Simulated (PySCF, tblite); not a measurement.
# CH₂FP: metal-cation adducts

Aim: compute the metal-cation adducts of CH₂FP (`FC=P`).

Computed with tblite 0.8.0 and PySCF 2.14.0 and routines of our own; the level stands in each step. Atoms count from 0.

## (1) The system as given

5 atoms, charge 0, multiplicity 1; geometry from: start built from the parent or by distance geometry.

## (2) Optimising the geometry with GFN2-xTB

The job: settings as JSON, then the geometry in Å.

```
{"job": {"kind": "relax", "xc": "GFN2-xTB", "basis": "xTB"}, "charge": 0, "multiplicity": 1}
F     -1.668500    -0.676400    -0.314600
C     -0.559200     0.097700    -0.241600
P      0.762700    -0.615500     0.575500
H     -0.507500     1.103200    -0.663200
H      1.989700     0.096800     0.738300
```

Launch:

```sh
$ OMP_NUM_THREADS=1 python redox_run.py task.json out
```

One launch serves the whole session: the jobs run in the order shown.

The program printed:

```text
step      E/eV     max force
  0    -281.14777    2.121
  1    -281.29044    1.460
  2    -281.55932    1.306
  3    -281.61374    1.055
  4    -281.65657    0.665
  5    -281.67826    0.668
  6    -281.69574    0.588
  7    -281.73817    0.791
  8    -281.76143    0.495
  9    -281.76719    0.232
 10    -281.77040    0.199
 11    -281.77257    0.186
 12    -281.77418    0.150
 13    -281.77489    0.063
 14    -281.77502    0.011
 15    -281.77503    0.003
```

Relaxation path:

| step | energy from step 0 (eV) | largest force (eV/Å) |
| --- | --- | --- |
| 0 | 0.0000 | 2.1210 |
| 1 | -0.1427 | 1.4598 |
| 2 | -0.4116 | 1.3060 |
| 3 | -0.4660 | 1.0549 |
| 4 | -0.5088 | 0.6649 |
| 5 | -0.5305 | 0.6676 |
| 6 | -0.5480 | 0.5882 |
| 7 | -0.5904 | 0.7908 |
| 8 | -0.6137 | 0.4954 |
| 9 | -0.6194 | 0.2319 |
| 10 | -0.6226 | 0.1990 |
| 11 | -0.6248 | 0.1861 |
| 12 | -0.6264 | 0.1502 |
| 13 | -0.6271 | 0.0629 |
| 14 | -0.6273 | 0.0110 |
| 15 | -0.6273 | 0.0028 |

Distances of close pairs at the start and the end, largest changes first:

| bond | before (Å) | after (Å) | change (Å) |
| --- | --- | --- | --- |
| C1–P2 | 1.710 | 1.671 | -0.039 |
| P2–H4 | 1.428 | 1.399 | -0.029 |
| F0–C1 | 1.355 | 1.340 | -0.015 |
| C1–H3 | 1.092 | 1.082 | -0.009 |

The next job starts from the end point, and lists it.

## (3) Vibrational analysis with GFN2-xTB

The job: settings as JSON, then the geometry in Å.

```
{"job": {"kind": "ir", "xc": "GFN2-xTB", "basis": "xTB"}, "charge": 0, "multiplicity": 1}
F     -1.625487    -0.540664    -0.363174
C     -0.431156     0.032409    -0.160365
P      0.777152    -0.781360     0.658828
H     -0.398811     1.027014    -0.586047
H      1.695546     0.268306     0.545247
```

The program printed:

```text
mode    cm-1     km/mol
  1     351.0      2.37
  2     546.2      1.99
  3     712.7      4.17
  4     858.8     53.34
  5    1007.4     23.36
  6    1170.2     70.79
  7    1307.2    144.19
  8    2271.4    139.11
  9    3031.1      9.64
ZPE 67.325  H(298)-E 79.312  G(298)-E 0.103 kJ/mol  S 265.67 J/(mol K)
```

The strongest bands and the atoms that carry them (share of the mass-weighted mode):

| cm⁻¹ | km/mol | atoms |
| --- | --- | --- |
| 351 | 2.4 | F0 44 %, P2 27 %, C1 24 % |
| 713 | 4.2 | H3 64 %, H4 22 %, C1 12 % |
| 859 | 53.3 | H4 62 %, F0 19 %, C1 10 % |
| 1007 | 23.4 | C1 36 %, H4 29 %, P2 20 % |
| 1170 | 70.8 | H3 57 %, C1 21 %, F0 18 % |
| 1307 | 144.2 | C1 58 %, H3 32 % |
| 2271 | 139.1 | H4 97 % |
| 3031 | 9.6 | H3 93 % |

## (4) Optimising the geometry at PBE0-D3(BJ)/def2-SVP

The job: settings as JSON, then the geometry in Å.

```
{"job": {"xc": "PBE0", "basis": "def2-SVP", "d3": "d3bj", "grid": 1, "kind": "geom"}, "charge": 0, "multiplicity": 1}
F     -1.625487    -0.540664    -0.363174
C     -0.431156     0.032409    -0.160365
P      0.777152    -0.781360     0.658828
H     -0.398811     1.027014    -0.586047
H      1.695546     0.268306     0.545247
```

The program printed:

```text
step   0  E = -479.96613929  max force = 0.014069
step   1  E = -479.96212771  max force = 0.023553
step   2  E = -479.96575613  max force = 0.011242
step   3  E = -479.96678782  max force = 0.006381
step   4  E = -479.96702416  max force = 0.001055
step   5  E = -479.96703426  max force = 0.000214
optimisation converged
```

Wall time 11 s (1 thread of Intel Xeon at 2.70GHz, shared host).

Along the way: (the energy doesn't fall at every step)

| step | energy from step 0 (eV) | largest force component (eV/Å) |
| --- | --- | --- |
| 0 | 0.0000 | 0.7235 |
| 1 | 0.1092 | 1.2111 |
| 2 | 0.0104 | 0.5781 |
| 3 | -0.0176 | 0.3281 |
| 4 | -0.0241 | 0.0543 |
| 5 | -0.0244 | 0.0110 |

Distances of close pairs at the start and the end, largest changes first:

| bond | before (Å) | after (Å) | change (Å) |
| --- | --- | --- | --- |
| P2–H4 | 1.399 | 1.430 | +0.031 |
| F0–C1 | 1.340 | 1.323 | -0.017 |
| C1–H3 | 1.082 | 1.099 | +0.016 |
| C1–P2 | 1.671 | 1.680 | +0.009 |

The next job starts from the end point, and lists it.

| at the end point | value |
| --- | --- |
| point group (found at 0.08 Å tolerance) | Cs |
| rotational constants (GHz, main isotopes) | 57.266, 5.764, 5.237 |
| dipole moment (D) | 1.66 |

## (5) Harmonic vibrations (CH₂FP): PBE0-D3(BJ)/def2-SVP

The job: settings as JSON, then the geometry in Å.

```
{"job": {"xc": "PBE0", "basis": "def2-SVP", "d3": "d3bj", "grid": 2, "kind": "hessian"}, "charge": 0, "multiplicity": 1}
F     -0.824075    -0.898359    -1.241706
C     -0.228982    -0.083176    -0.385801
P      0.449468    -0.642026     1.045888
H     -0.246983     0.956282    -0.740918
H      0.869729     0.673821     1.417438
```

The program printed:

```text
coarse grid: 5040 points
cycle   1  E = -479.8826755201  dE =  2.234e-01  |g| = 4.006e-01  |ddm| = 2.246e+00
cycle   2  E = -479.8483163278  dE =  3.436e-02  |g| = 5.939e-01  |ddm| = 6.695e-01
cycle   3  E = -479.9113016630  dE = -6.299e-02  |g| = 5.074e-02  |ddm| = 4.204e-01
cycle   4  E = -479.9116773364  dE = -3.757e-04  |g| = 3.636e-02  |ddm| = 8.440e-02
cycle   5  E = -479.9120672493  dE = -3.899e-04  |g| = 5.795e-03  |ddm| = 4.353e-02
cycle   6  E = -479.9120762311  dE = -8.982e-06  |g| = 1.505e-03  |ddm| = 9.545e-03
final grid: 45488 points
cycle   7  E = -479.9670418819  dE = -7.096e-07  |g| = 6.967e-03  |ddm| = 1.662e-02
cycle   8  E = -479.9669991424  dE =  4.274e-05  |g| = 1.360e-02  |ddm| = 2.184e-02
cycle   9  E = -479.9670561720  dE = -5.703e-05  |g| = 9.874e-04  |ddm| = 1.522e-02
cycle  10  E = -479.9670564037  dE = -2.317e-07  |g| = 2.169e-04  |ddm| = 1.060e-03
cycle  11  E = -479.9670564119  dE = -8.250e-09  |g| = 4.929e-05  |ddm| = 2.109e-04
cycle  12  E = -479.9670564125  dE = -5.638e-10  |g| = 1.394e-05  |ddm| = 6.453e-05
cycle  13  E = -479.9670564126  dE = -6.628e-11  |g| = 1.922e-06  |ddm| = 2.316e-05
converged SCF energy = -479.9670564126

mode    cm-1
  1     394.8
  2     622.1
  3     844.5
  4     856.6
  5    1005.0
  6    1251.3
  7    1410.5
  8    2401.9
  9    3179.2
ZPE 71.571  H(298)-E 83.193  G(298)-E 4.553 kJ/mol  S 263.76 J/(mol K)
```

It took 35 s on 1 thread of Intel Xeon at 2.70GHz, shared host; peak memory 0.74 GiB.

Zero-point energy 71.57 kJ/mol (xTB gave 67.33).

## (6) Single point (CH2FP): PBE0-D3(BJ)/def2-TZVP

Geometry: PBE0-D3(BJ)/def2-SVP.

The job: settings as JSON, then the geometry in Å.

```
{"job": {"kind": "sp", "xc": "PBE0", "basis": "def2-TZVP", "d3": "d3bj", "grid": 2}, "charge": 0, "multiplicity": 1}
F     -0.824075    -0.898359    -1.241706
C     -0.228982    -0.083176    -0.385801
P      0.449468    -0.642026     1.045888
H     -0.246983     0.956282    -0.740918
H      0.869729     0.673821     1.417438
```

The program printed:

```text
coarse grid: 5040 points
cycle   1  E = -480.2262921087  dE =  2.415e-01  |g| = 3.894e-01  |ddm| = 1.725e+00
cycle   2  E = -480.1992586259  dE =  2.703e-02  |g| = 5.723e-01  |ddm| = 4.669e-01
cycle   3  E = -480.2504249110  dE = -5.117e-02  |g| = 5.644e-02  |ddm| = 2.803e-01
cycle   4  E = -480.2509390851  dE = -5.142e-04  |g| = 2.655e-02  |ddm| = 5.034e-02
cycle   5  E = -480.2511157750  dE = -1.767e-04  |g| = 1.049e-02  |ddm| = 2.616e-02
cycle   6  E = -480.2511446461  dE = -2.887e-05  |g| = 2.300e-03  |ddm| = 9.773e-03
cycle   7  E = -480.2511458091  dE = -1.163e-06  |g| = 2.613e-04  |ddm| = 2.107e-03
final grid: 45488 points
cycle   8  E = -480.2525422419  dE = -1.996e-05  |g| = 6.281e-03  |ddm| = 2.061e-02
cycle   9  E = -480.2525130298  dE =  2.921e-05  |g| = 1.169e-02  |ddm| = 1.208e-02
cycle  10  E = -480.2525514871  dE = -3.846e-05  |g| = 9.964e-04  |ddm| = 8.901e-03
cycle  11  E = -480.2525517504  dE = -2.632e-07  |g| = 3.131e-04  |ddm| = 8.889e-04
cycle  12  E = -480.2525517639  dE = -1.352e-08  |g| = 7.986e-05  |ddm| = 1.744e-04
cycle  13  E = -480.2525517650  dE = -1.080e-09  |g| = 2.111e-05  |ddm| = 5.323e-05
converged SCF energy = -480.2525517650
```

Wall time 4 s (1 thread of Intel Xeon at 2.70GHz, shared host).

## (7) Relaxing the molecule with GFN2-xTB

This step treats CH₂AgFP+, `FC=P.[Ag+]`.

The job: settings as JSON, then the geometry in Å.

```
{"job": {"kind": "relax", "xc": "GFN2-xTB", "basis": "xTB"}, "charge": 1, "multiplicity": 1}
F     -0.807800    -0.904500    -1.247000
C     -0.239700    -0.074500    -0.408800
P      0.466900    -0.649600     1.049100
H     -0.249500     0.970900    -0.761500
H      0.866500     0.670000     1.428800
Ag    -1.557200    -2.467700    -2.483300
```

The program printed:

```text
step      E/eV     max force
  0    -375.16879    4.823
  1    -375.40484    0.808
  2    -375.42190    0.697
  3    -375.44363    0.444
  4    -375.45793    0.367
  5    -375.46368    0.272
  6    -375.46646    0.167
  7    -375.46844    0.148
  8    -375.47014    0.134
  9    -375.47090    0.078
 10    -375.47112    0.046
 11    -375.47122    0.043
 12    -375.47138    0.062
 13    -375.47159    0.078
 14    -375.47178    0.059
 15    -375.47187    0.027
 16    -375.47191    0.027
 17    -375.47197    0.039
 18    -375.47205    0.041
 19    -375.47214    0.038
 20    -375.47222    0.044
 21    -375.47230    0.047
 22    -375.47243    0.055
 23    -375.47274    0.085
 24    -375.47371    0.156
 25    -375.47971    0.404
 26    -375.47424    0.649
 27    -375.48115    0.433
 28    -375.48191    0.446
 29    -375.48413    0.633
 30    -375.48784    0.497
 31    -375.49287    0.465
 32    -375.52486    0.599
 33    -375.56491    1.187
 34    -375.58630    1.937
 35    -375.55576    1.566
 36    -375.63216    2.297
 37    -375.70300    2.996
 38    -375.81459    3.302
 39    -375.89995    3.418
 40    -376.06475    2.344
 41    -376.17220    2.001
 42    -376.30444    1.153
 43    -376.37113    0.791
 44    -376.37615    0.427
 45    -376.38229    0.210
 46    -376.38486    0.129
 47    -376.38651    0.110
 48    -376.38747    0.112
 49    -376.38839    0.143
 50    -376.38912    0.105
 51    -376.38954    0.064
 52    -376.38985    0.072
 53    -376.39037    0.103
 54    -376.39133    0.137
 55    -376.39244    0.123
 56    -376.39310    0.059
 57    -376.39334    0.044
 58    -376.39356    0.043
 59    -376.39392    0.081
 60    -376.39436    0.109
 61    -376.39481    0.113
 62    -376.39518    0.090
 63    -376.39546    0.052
 64    -376.39560    0.026
 65    -376.39565    0.017
 66    -376.39567    0.010
```

Relaxation path: (not every step is listed)

| step | energy from step 0 (eV) | largest force (eV/Å) |
| --- | --- | --- |
| 0 | 0.0000 | 4.8230 |
| 1 | -0.2360 | 0.8082 |
| 2 | -0.2531 | 0.6968 |
| 3 | -0.2748 | 0.4436 |
| 4 | -0.2891 | 0.3671 |
| 5 | -0.2949 | 0.2717 |
| 6 | -0.2977 | 0.1669 |
| 7 | -0.2996 | 0.1477 |
| 8 | -0.3014 | 0.1336 |
| 13 | -0.3028 | 0.0781 |
| 18 | -0.3033 | 0.0408 |
| 23 | -0.3039 | 0.0847 |
| 28 | -0.3131 | 0.4458 |
| 33 | -0.3961 | 1.1874 |
| 38 | -0.6458 | 3.3017 |
| 43 | -1.2023 | 0.7910 |
| 48 | -1.2187 | 0.1117 |
| 53 | -1.2216 | 0.1034 |
| 58 | -1.2248 | 0.0429 |
| 61 | -1.2260 | 0.1135 |
| 62 | -1.2264 | 0.0903 |
| 63 | -1.2267 | 0.0524 |
| 64 | -1.2268 | 0.0265 |
| 65 | -1.2269 | 0.0167 |
| 66 | -1.2269 | 0.0097 |

Close pairs (by a distance rule), those that changed most:

| bond | before (Å) | after (Å) | change (Å) |
| --- | --- | --- | --- |
| P2–Ag5 | 4.459 | 2.457 | -2.002 |
| F0–Ag5 | 2.129 | 3.397 | +1.268 |
| C1–P2 | 1.719 | 1.672 | -0.047 |
| P2–H4 | 1.430 | 1.387 | -0.043 |
| F0–C1 | 1.309 | 1.330 | +0.021 |
| C1–H3 | 1.103 | 1.084 | -0.020 |

The final coordinates are the input of the step that follows.

## (8) Harmonic vibrations with GFN2-xTB

The job: settings as JSON, then the geometry in Å.

```
{"job": {"kind": "ir", "xc": "GFN2-xTB", "basis": "xTB"}, "charge": 1, "multiplicity": 1}
F     -0.881335     0.173033    -1.902599
C     -0.294368     0.378217    -0.727111
P     -0.028923    -0.968446     0.227720
H     -0.062303     1.422466    -0.553597
H      0.571943    -0.415677     1.349387
Ag    -0.825769    -3.045028    -0.816585
```

The program printed:

```text
mode    cm-1     km/mol
  1      39.8      2.59
  2     114.6     34.72
  3     221.1      0.42
  4     381.4      0.94
  5     500.5      5.24
  6     711.7     26.61
  7     776.9     44.78
  8     990.8      9.02
  9    1133.3     91.13
 10    1279.3    144.14
 11    2345.2      4.29
 12    3034.2     59.06
ZPE 68.957  H(298)-E 86.511  G(298)-E -13.393 kJ/mol  S 335.08 J/(mol K)
```

The strongest bands and the atoms that carry them (share of the mass-weighted mode):

| cm⁻¹ | km/mol | atoms |
| --- | --- | --- |
| 115 | 34.7 | C1 37 %, P2 21 %, H3 18 %, F0 12 % |
| 500 | 5.2 | H4 79 %, C1 12 % |
| 712 | 26.6 | H3 76 %, C1 22 % |
| 777 | 44.8 | H4 84 % |
| 991 | 9.0 | C1 42 %, P2 25 %, H3 18 % |
| 1133 | 91.1 | H3 58 %, F0 23 %, C1 18 % |
| 1279 | 144.1 | C1 65 %, H3 22 % |
| 3034 | 59.1 | H3 92 % |

## (9) Geometry optimisation at PBE0-D3(BJ)/def2-SVP

This step treats CH2AgFP+, `FC=P.[Ag+]`.

Settings changed since step 8:

```diff
@@ -1,2 +1,2 @@
-{"job": {"kind": "ir", "xc": "GFN2-xTB", "basis": "xTB"}, "charge": 1, "multiplicity": 1}
+{"job": {"xc": "PBE0", "basis": "def2-SVP", "d3": "d3bj", "grid": 1, "kind": "geom"}, "charge": 1, "multiplicity": 1}
 F     -0.881335     0.173033    -1.902599
```

The program printed:

```text
step   0  E = -626.68211056  max force = 0.026431
step   1  E = -626.68477467  max force = 0.007556
step   2  E = -626.68476413  max force = 0.006063
step   3  E = -626.68507693  max force = 0.002599
step   4  E = -626.68523497  max force = 0.002166
step   5  E = -626.68537102  max force = 0.002320
step   6  E = -626.68541978  max force = 0.001689
step   7  E = -626.68545187  max force = 0.000754
step   8  E = -626.68545645  max force = 0.000361
optimisation converged
```

Run time: 57 s. Hardware: 1 thread of Intel Xeon at 2.70GHz, shared host.

Relaxation path:

| step | energy from step 0 (eV) | largest force component (eV/Å) |
| --- | --- | --- |
| 0 | 0.0000 | 1.3591 |
| 1 | -0.0725 | 0.3885 |
| 2 | -0.0722 | 0.3118 |
| 3 | -0.0807 | 0.1336 |
| 4 | -0.0850 | 0.1114 |
| 5 | -0.0887 | 0.1193 |
| 6 | -0.0900 | 0.0869 |
| 7 | -0.0909 | 0.0388 |
| 8 | -0.0910 | 0.0186 |

Distances of close pairs at the start and the end, largest changes first:

| bond | before (Å) | after (Å) | change (Å) |
| --- | --- | --- | --- |
| P2–Ag5 | 2.457 | 2.403 | -0.054 |
| F0–C1 | 1.330 | 1.295 | -0.035 |
| P2–H4 | 1.387 | 1.412 | +0.025 |
| C1–H3 | 1.084 | 1.100 | +0.016 |
| C1–P2 | 1.672 | 1.678 | +0.006 |

The end geometry stands in the next job.

| at the end point | value |
| --- | --- |
| rotational constants (GHz, main isotopes) | 8.386, 1.316, 1.137 |

## (10) Harmonic vibrations (CH2AgFP+): PBE0-D3(BJ)/def2-SVP

The job: settings as JSON, then the geometry in Å.

```
{"job": {"xc": "PBE0", "basis": "def2-SVP", "d3": "d3bj", "grid": 2, "kind": "hessian"}, "charge": 1, "multiplicity": 1}
F     -0.839556     0.444995    -1.954788
C     -0.309227     0.427919    -0.773763
P     -0.082537    -1.000827     0.076825
H     -0.018444     1.417217    -0.390970
H      0.500058    -0.564904     1.287281
Ag    -0.771010    -3.179805    -0.667342
```

The program printed:

```text
coarse grid: 30048 points
cycle   1  E = -624.6973870038  dE = -9.849e+00  |g| = 2.047e+00  |ddm| = 5.628e+00
cycle   2  E = -586.9399406488  dE =  3.776e+01  |g| = 7.123e+00  |ddm| = 1.543e+01
cycle   3  E = -626.6037037989  dE = -3.966e+01  |g| = 5.784e-01  |ddm| = 1.417e+01
cycle   4  E = -626.5761598817  dE =  2.754e-02  |g| = 6.567e-01  |ddm| = 1.134e+00
cycle   5  E = -626.6802417860  dE = -1.041e-01  |g| = 1.304e-01  |ddm| = 7.232e-01
cycle   6  E = -626.6838649048  dE = -3.623e-03  |g| = 7.274e-02  |ddm| = 1.919e-01
cycle   7  E = -626.6853622941  dE = -1.497e-03  |g| = 2.090e-02  |ddm| = 8.387e-02
cycle   8  E = -626.6854501666  dE = -8.787e-05  |g| = 4.830e-03  |ddm| = 1.914e-02
cycle   9  E = -626.6854560224  dE = -5.856e-06  |g| = 1.159e-03  |ddm| = 5.387e-03
final grid: 59928 points
cycle  10  E = -626.6853959324  dE =  8.775e-07  |g| = 2.060e-03  |ddm| = 3.743e-03
cycle  11  E = -626.6853920487  dE =  3.884e-06  |g| = 4.100e-03  |ddm| = 6.492e-03
cycle  12  E = -626.6853972258  dE = -5.177e-06  |g| = 2.583e-04  |ddm| = 4.368e-03
cycle  13  E = -626.6853972417  dE = -1.593e-08  |g| = 3.463e-05  |ddm| = 2.887e-04
cycle  14  E = -626.6853972420  dE = -2.526e-10  |g| = 7.787e-06  |ddm| = 3.119e-05
cycle  15  E = -626.6853972420  dE = -1.569e-11  |g| = 3.082e-06  |ddm| = 6.947e-06
converged SCF energy = -626.6853972420

mode    cm-1
  1      65.4
  2      71.3
  3     245.3
  4     430.3
  5     524.0
  6     824.3
  7     857.6
  8     984.7
  9    1282.3
 10    1449.4
 11    2515.4
 12    3187.5
ZPE 74.394  H(298)-E 91.575  G(298)-E -7.626 kJ/mol  S 332.72 J/(mol K)
```

Run time: 2.2 min. Hardware: 1 thread of Intel Xeon at 2.70GHz, shared host; peak memory 1.4 GiB.

Zero-point energy 74.39 kJ/mol (xTB gave 68.96).

## (11) Single point (CH₂AgFP+): PBE0-D3(BJ)/def2-TZVP

Geometry: PBE0-D3(BJ)/def2-SVP.

The job: settings as JSON, then the geometry in Å.

```
{"job": {"kind": "sp", "xc": "PBE0", "basis": "def2-TZVP", "d3": "d3bj", "grid": 2}, "charge": 1, "multiplicity": 1}
F     -0.839556     0.444995    -1.954788
C     -0.309227     0.427919    -0.773763
P     -0.082537    -1.000827     0.076825
H     -0.018444     1.417217    -0.390970
H      0.500058    -0.564904     1.287281
Ag    -0.771010    -3.179805    -0.667342
```

The program printed:

```text
coarse grid: 30048 points
cycle   1  E = -624.2105606207  dE = -7.387e+00  |g| = 3.535e+00  |ddm| = 7.738e+00
cycle   2  E = -586.0004067535  dE =  3.821e+01  |g| = 8.143e+00  |ddm| = 1.334e+01
cycle   3  E = -625.4438856465  dE = -3.944e+01  |g| = 1.727e+00  |ddm| = 1.226e+01
cycle   4  E = -625.6071060036  dE = -1.632e-01  |g| = 2.163e+00  |ddm| = 5.182e+00
cycle   5  E = -626.9128115578  dE = -1.306e+00  |g| = 4.640e-01  |ddm| = 1.350e+00
cycle   6  E = -626.9741683086  dE = -6.136e-02  |g| = 3.134e-01  |ddm| = 6.323e-01
cycle   7  E = -627.0012868929  dE = -2.712e-02  |g| = 1.152e-01  |ddm| = 3.181e-01
cycle   8  E = -627.0050362273  dE = -3.749e-03  |g| = 2.724e-02  |ddm| = 1.452e-01
cycle   9  E = -627.0052213262  dE = -1.851e-04  |g| = 7.394e-03  |ddm| = 2.623e-02
cycle  10  E = -627.0052363542  dE = -1.503e-05  |g| = 2.863e-03  |ddm| = 6.341e-03
cycle  11  E = -627.0052377855  dE = -1.431e-06  |g| = 1.409e-03  |ddm| = 2.136e-03
final grid: 59928 points
cycle  12  E = -627.0051990644  dE =  7.576e-07  |g| = 2.313e-03  |ddm| = 2.469e-03
cycle  13  E = -627.0051959471  dE =  3.117e-06  |g| = 4.217e-03  |ddm| = 3.829e-03
cycle  14  E = -627.0052002803  dE = -4.333e-06  |g| = 4.051e-04  |ddm| = 2.678e-03
cycle  15  E = -627.0052003161  dE = -3.586e-08  |g| = 6.504e-05  |ddm| = 3.163e-04
cycle  16  E = -627.0052003170  dE = -8.890e-10  |g| = 9.163e-06  |ddm| = 4.366e-05
converged SCF energy = -627.0052003170
```

Run time: 12 s. Hardware: 1 thread of Intel Xeon at 2.70GHz, shared host.

## (12) Optimising the geometry with GFN2-xTB

This step treats CH₂FLiP+, `FC=P.[Li+]`.

The job: settings as JSON, then the geometry in Å.

```
{"job": {"kind": "relax", "xc": "GFN2-xTB", "basis": "xTB"}, "charge": 1, "multiplicity": 1}
F     -0.807800    -0.904500    -1.247000
C     -0.239700    -0.074500    -0.408800
P      0.466900    -0.649600     1.049100
H     -0.249500     0.970900    -0.761500
H      0.866500     0.670000     1.428800
Li    -1.496400    -2.335800    -2.379600
```

The program printed:

```text
step      E/eV     max force
  0    -278.65692    4.538
  1    -278.92705    0.720
  2    -278.94270    0.644
  3    -278.96049    0.570
  4    -278.98477    0.693
  5    -278.99751    0.553
  6    -279.01077    0.293
  7    -279.01362    0.183
  8    -279.01603    0.151
  9    -279.01794    0.156
 10    -279.01879    0.099
 11    -279.01904    0.044
 12    -279.01919    0.040
 13    -279.01935    0.055
 14    -279.01961    0.056
 15    -279.01990    0.057
 16    -279.02014    0.059
 17    -279.02030    0.061
 18    -279.02043    0.058
 19    -279.02065    0.065
 20    -279.02093    0.080
 21    -279.02117    0.061
 22    -279.02134    0.052
 23    -279.02154    0.075
 24    -279.02190    0.106
 25    -279.02252    0.129
 26    -279.02330    0.125
 27    -279.02390    0.071
 28    -279.02409    0.015
 29    -279.02411    0.014
 30    -279.02413    0.013
 31    -279.02417    0.023
 32    -279.02424    0.032
 33    -279.02433    0.031
 34    -279.02440    0.033
 35    -279.02447    0.036
 36    -279.02454    0.034
 37    -279.02465    0.040
 38    -279.02481    0.043
 39    -279.02493    0.027
 40    -279.02498    0.010
```

Relaxation path: (not every step is listed)

| step | energy from step 0 (eV) | largest force (eV/Å) |
| --- | --- | --- |
| 0 | 0.0000 | 4.5377 |
| 1 | -0.2701 | 0.7205 |
| 2 | -0.2858 | 0.6436 |
| 3 | -0.3036 | 0.5699 |
| 4 | -0.3279 | 0.6929 |
| 5 | -0.3406 | 0.5528 |
| 6 | -0.3538 | 0.2932 |
| 7 | -0.3567 | 0.1828 |
| 8 | -0.3591 | 0.1511 |
| 10 | -0.3619 | 0.0990 |
| 12 | -0.3623 | 0.0404 |
| 14 | -0.3627 | 0.0559 |
| 16 | -0.3632 | 0.0593 |
| 18 | -0.3635 | 0.0584 |
| 20 | -0.3640 | 0.0800 |
| 22 | -0.3644 | 0.0523 |
| 24 | -0.3650 | 0.1057 |
| 26 | -0.3664 | 0.1246 |
| 28 | -0.3672 | 0.0146 |
| 30 | -0.3672 | 0.0127 |
| 32 | -0.3673 | 0.0317 |
| 34 | -0.3675 | 0.0330 |
| 35 | -0.3675 | 0.0355 |
| 36 | -0.3676 | 0.0341 |
| 37 | -0.3677 | 0.0400 |
| 38 | -0.3679 | 0.0430 |
| 39 | -0.3680 | 0.0274 |
| 40 | -0.3681 | 0.0099 |

Distances of close pairs at the start and the end, largest changes first:

| bond | before (Å) | after (Å) | change (Å) |
| --- | --- | --- | --- |
| F0–Li5 | 1.951 | 1.695 | -0.256 |
| F0–C1 | 1.309 | 1.431 | +0.122 |
| C1–P2 | 1.719 | 1.664 | -0.055 |
| P2–H4 | 1.430 | 1.400 | -0.030 |
| C1–H3 | 1.103 | 1.077 | -0.026 |

The end geometry stands in the next job.

(Part 1 of 4 ends here.)
